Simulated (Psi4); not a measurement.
# SVWN5/6-31G(d) (spherical functions) run of CH3F3Si (methyltrifluorosilane)

Aim: the vertical ionisation energy of CH3F3Si (methyltrifluorosilane) at SVWN5/6-31G* (spherical functions), from 2 runs. 

The calculation is run with Psi4 1.11.

2 further runs of the same task are left out: 2 set aside as unsound or not needed.

### Step 1. The structure to begin with

CH3F3Si: 8 atoms, total charge 0, spin state singlet. As SMILES, `C[Si](F)(F)F`. Geometry: relaxed at PBE0-D4/def2-TZVP.

Bond lengths: C1–Si2 1.828 Å, Si2–F3 1.579 Å, Si2–F4 1.579 Å, Si2–F5 1.579 Å, C1–H6 1.092 Å, C1–H7 1.092 Å, C1–H8 1.092 Å. Some angles: C1–Si2–F3 111.8°, C1–Si2–F4 111.8°, C1–Si2–F5 111.8°, F3–Si2–F4 107.1°, F3–Si2–F5 107.1°, F4–Si2–F5 107.1°, Si2–C1–H6 110.5°, Si2–C1–H7 110.5°, Si2–C1–H8 110.5°, H6–C1–H7 108.4°.

### Step 2. Energy and forces at SVWN5/6-31G(d) (spherical functions)

ch3f3si.xyz reads:

```xyz
8
CH3F3Si
C     -0.805300    -0.182700     0.524000
Si     0.702800     0.141500    -0.456400
F      1.973400    -0.547200     0.179200
F      0.569400    -0.403000    -1.932400
F      1.014000     1.686000    -0.557800
H     -1.002200    -1.255200     0.579500
H     -0.690300     0.199900     1.540100
H     -1.669800     0.303700     0.067900
```

run.py reads:

```python
import psi4

psi4.set_memory(1600000000)
psi4.set_num_threads(1)
psi4.set_output_file('run.log', False)

with open('ch3f3si.xyz') as f:
    atoms = ''.join(f.readlines()[2:])
geom = psi4.geometry('0 1\n' + atoms + 'symmetry c1')

psi4.set_options({
    'basis': '6-31G*',
    'puream': True,
    'e_convergence': 1e-09,
    'd_convergence': 1e-08,
    'scf_type': 'pk',
    'dft_radial_points': 99,
    'dft_spherical_points': 590,
})

e_tot, wfn = psi4.gradient("scf", dft_functional={"name": "SVWN5", "x_functionals": {"LDA_X": {}}, "c_functionals": {"LDA_C_VWN": {}}}, return_wfn=True)
psi4.oeprop(wfn, "LOWDIN_CHARGES", "WIBERG_LOWDIN_INDICES", "MAYER_INDICES")
print('gradient / Eh bohr^-1')
print(e_tot.np.round(6))
print(f'energy = {wfn.energy():.10f} Eh')
for k, v in sorted(psi4.core.scalar_variables().items()):
    print(f'{k:45s} {v:18.10f}')
```

Launch:

```
$ python run.py
```

run.log, cut to the lines that bear on the results:

```text
[...]
  Running in c1 symmetry.
[...]
  Nuclear repulsion =  263.834403530790382
[...]
  Multiplicity = 1
[...]
  Nalpha       = 25
  Nbeta        = 25
[...]
    Number of basis functions: 80
[...]
   @RKS iter   1:  -625.34731282619839   -1.60824e-01   1.08371e-02 DIIS/ADIIS
[...]
   @RKS iter  11:  -625.67617890191627   -4.88853e-12   1.25576e-09 DIIS
[...]
    Orbital Energies [Eh]
    ---------------------
    Doubly Occupied:
       1A    -65.200590     2A    -24.097600     3A    -24.097547
       4A    -24.097530     5A     -9.782336     6A     -5.099271
       7A     -3.542304     8A     -3.542304     9A     -3.538218
      10A     -1.103823    11A     -1.074537    12A     -1.074513
      13A     -0.657640    14A     -0.510492    15A     -0.446761
      16A     -0.446752    17A     -0.421418    18A     -0.390549
      19A     -0.390542    20A     -0.389171    21A     -0.389162
      22A     -0.357717    23A     -0.357703    24A     -0.348940
      25A     -0.318721
[...]
  @RKS Final Energy:  -625.67617890191627
   => Energetics <=
    Nuclear Repulsion Energy =            263.8344035307903823
    One-Electron Energy =               -1397.8340486322229026
    Two-Electron Energy =                 563.8898041219252946
    DFT Exchange-Correlation Energy =     -55.5663379224089056
    Empirical Dispersion Energy =           0.0000000000000000
    VV10 Nonlocal Energy =                  0.0000000000000000
    Total Energy =                       -625.6761789019162734
[...]
 Multipole Moments:
 ------------------------------------------------------------------------------------
     Multipole            Electronic (a.u.)      Nuclear  (a.u.)        Total (a.u.)
 ------------------------------------------------------------------------------------
 L = 1.  Multiply by 2.5417464519 to convert [e a0] to [Debye]
 Dipole X            :          5.7388054           -6.4951306           -0.7563252
 Dipole Y            :          1.2337719           -1.3962588           -0.1624869
 Dipole Z            :         -3.7309522            4.2228542            0.4919020
 Magnitude           :                                                    0.9167319
[...]
  -Total Gradient:
     Atom            X                  Y                   Z
    ------   -----------------  -----------------  -----------------
       1       -0.006985219849    -0.001468134122     0.004495445711
       2        0.008384999608     0.001844743348    -0.005405093796
       3       -0.007921825029     0.004327774468    -0.004033641827
       4        0.000876824312     0.003407476628     0.009178563117
       5       -0.001858557032    -0.009633352941     0.000600115682
       6        0.001660421976     0.007578855352    -0.000565594716
       7       -0.000517069560    -0.002634804828    -0.007318090288
       8        0.006374716017    -0.003364263949     0.003029494336
[...]
```

Standard output:

```text
gradient / Eh bohr^-1
[[-0.006985 -0.001468  0.004495]
 [ 0.008385  0.001845 -0.005405]
 [-0.007922  0.004328 -0.004034]
 [ 0.000877  0.003407  0.009179]
 [-0.001859 -0.009633  0.0006  ]
 [ 0.00166   0.007579 -0.000566]
 [-0.000517 -0.002635 -0.007318]
 [ 0.006375 -0.003364  0.003029]]
energy = -625.6761789019 Eh
CURRENT ENERGY                                   -625.6761789019
CURRENT REFERENCE ENERGY                         -625.6761789019
DD SOLVATION ENERGY                                 0.0000000000
DFT FUNCTIONAL TOTAL ENERGY                      -625.6761789019
DFT TOTAL ENERGY                                 -625.6761789019
DFT VV10 ENERGY                                     0.0000000000
DFT XC ENERGY                                     -55.5663379224
GRID ELECTRONS ALPHA                               24.9999989467
GRID ELECTRONS BETA                                24.9999989467
GRID ELECTRONS TOTAL                               49.9999978934
NUCLEAR REPULSION ENERGY                          263.8344035308
ONE-ELECTRON ENERGY                             -1397.8340486322
PCM POLARIZATION ENERGY                             0.0000000000
PE ENERGY                                           0.0000000000
SCF ITERATION ENERGY                             -625.6761789019
SCF ITERATIONS                                     11.0000000000
SCF TOTAL ENERGY                                 -625.6761789019
TWO-ELECTRON ENERGY                               563.8898041219
XC GRID RADIAL POINTS                              99.0000000000
XC GRID SPHERICAL POINTS                          590.0000000000
XC GRID TOTAL POINTS                           444842.0000000000
```

Wall time 11 s (1 thread of Intel Xeon Platinum 8488C (Sapphire Rapids), shared host); peak memory 0.52 GiB.

### Step 3. The doublet cation: a single-point energy at USVWN5/6-31G(d) (spherical functions)

input.in reads:

```
memory 1600 mb

molecule m {
  1 2
  C     -0.805300    -0.182700     0.524000
  Si     0.702800     0.141500    -0.456400
  F      1.973400    -0.547200     0.179200
  F      0.569400    -0.403000    -1.932400
  F      1.014000     1.686000    -0.557800
  H     -1.002200    -1.255200     0.579500
  H     -0.690300     0.199900     1.540100
  H     -1.669800     0.303700     0.067900
  symmetry c1
}

set basis 6-31G*
set reference uks
set puream true
set e_convergence 1e-09
set d_convergence 1e-08
set scf_type pk
set dft_radial_points 99
set dft_spherical_points 590
set maxiter 200

result, w = energy("scf", dft_functional={"name": "SVWN5", "x_functionals": {"LDA_X": {}}, "c_functionals": {"LDA_C_VWN": {}}}, return_wfn=True)
print_variables()
```

Launch:

```
$ psi4 input.in input.out -n 1
```

input.out, cut to the lines that bear on the results:

```text
[...]
  Running in c1 symmetry.
[...]
  Nuclear repulsion =  263.834403530790382
[...]
  Multiplicity = 2
[...]
  Nalpha       = 25
  Nbeta        = 24
[...]
    Number of basis functions: 80
[...]
   @UKS iter   1:  -624.90914130758983    2.77348e-01   9.08166e-03 DIIS/ADIIS
[...]
   @UKS iter  15:  -625.22107896161856   -1.59162e-12   4.07314e-09 DIIS
[...]
   @S^2 Observed:                7.511023646E-01
[...]
    Orbital Energies [Eh]
    ---------------------
    Alpha Occupied:
       1A    -65.493422     2A    -24.368228     3A    -24.368173
       4A    -24.368162     5A    -10.089041     6A     -5.390583
       7A     -3.832910     8A     -3.832244     9A     -3.832244
      10A     -1.366417    11A     -1.336945    12A     -1.336937
      13A     -0.954431    14A     -0.772094    15A     -0.706540
      16A     -0.706536    17A     -0.690414    18A     -0.660351
      19A     -0.660332    20A     -0.645133    21A     -0.645130
      22A     -0.619065    23A     -0.618129    24A     -0.618125
      25A     -0.601825
    Alpha Virtual:
[...]
  @UKS Final Energy:  -625.22107896161856
   => Energetics <=
    Nuclear Repulsion Energy =            263.8344035307903823
    One-Electron Energy =               -1384.3296533148213712
    Two-Electron Energy =                 550.4140003390634774
    DFT Exchange-Correlation Energy =     -55.1398295166511829
    Empirical Dispersion Energy =           0.0000000000000000
    VV10 Nonlocal Energy =                  0.0000000000000000
    Total Energy =                       -625.2210789616185593
[...]
 Multipole Moments:
 ------------------------------------------------------------------------------------
     Multipole            Electronic (a.u.)      Nuclear  (a.u.)        Total (a.u.)
 ------------------------------------------------------------------------------------
 L = 1.  Multiply by 2.5417464519 to convert [e a0] to [Debye]
 Dipole X            :          4.6208922           -6.4951306           -1.8742384
 Dipole Y            :          0.9933618           -1.3962588           -0.4028970
 Dipole Z            :         -3.0042808            4.2228542            1.2185734
 Magnitude           :                                                    2.2715670
[...]
```

It took 15 s on 1 thread of Intel Xeon Platinum 8488C (Sapphire Rapids), shared host; peak memory 0.52 GiB.

### Step 4. Outcome

Level: SVWN5/6-31G* (spherical functions).

| quantity | value |
| --- | --- |
| singlet CH3F3Si: total energy | -625.67618 Eh |
| singlet CH3F3Si: dipole moment | 2.33 D |
| singlet CH3F3Si: HOMO energy | -8.67 eV |
| singlet CH3F3Si: LUMO energy | 0.57 eV |
| singlet CH3F3Si: HOMO–LUMO gap | 9.24 eV |
| singlet CH3F3Si: largest force on an atom | 0.522 eV/Å |
| doublet cation: total energy | -625.22108 Eh |
| doublet cation: HOMO energy (highest over α and β) | -16.23 eV |
| doublet cation: LUMO energy (lowest over α and β) | -16.05 eV |
| doublet cation: ⟨S²⟩ | 0.751 |
| vertical ionisation energy (to the doublet cation) | 12.384 eV |

In words: The vertical ionisation energy comes to 12.38 eV (1195 kJ/mol). The largest force (singlet CH3F3Si) is 0.52 eV/Å: the shape isn't a stationary point for this species at this level. The negative HOMO energy of the first species, 8.67 eV, lies 3.71 eV below that difference.
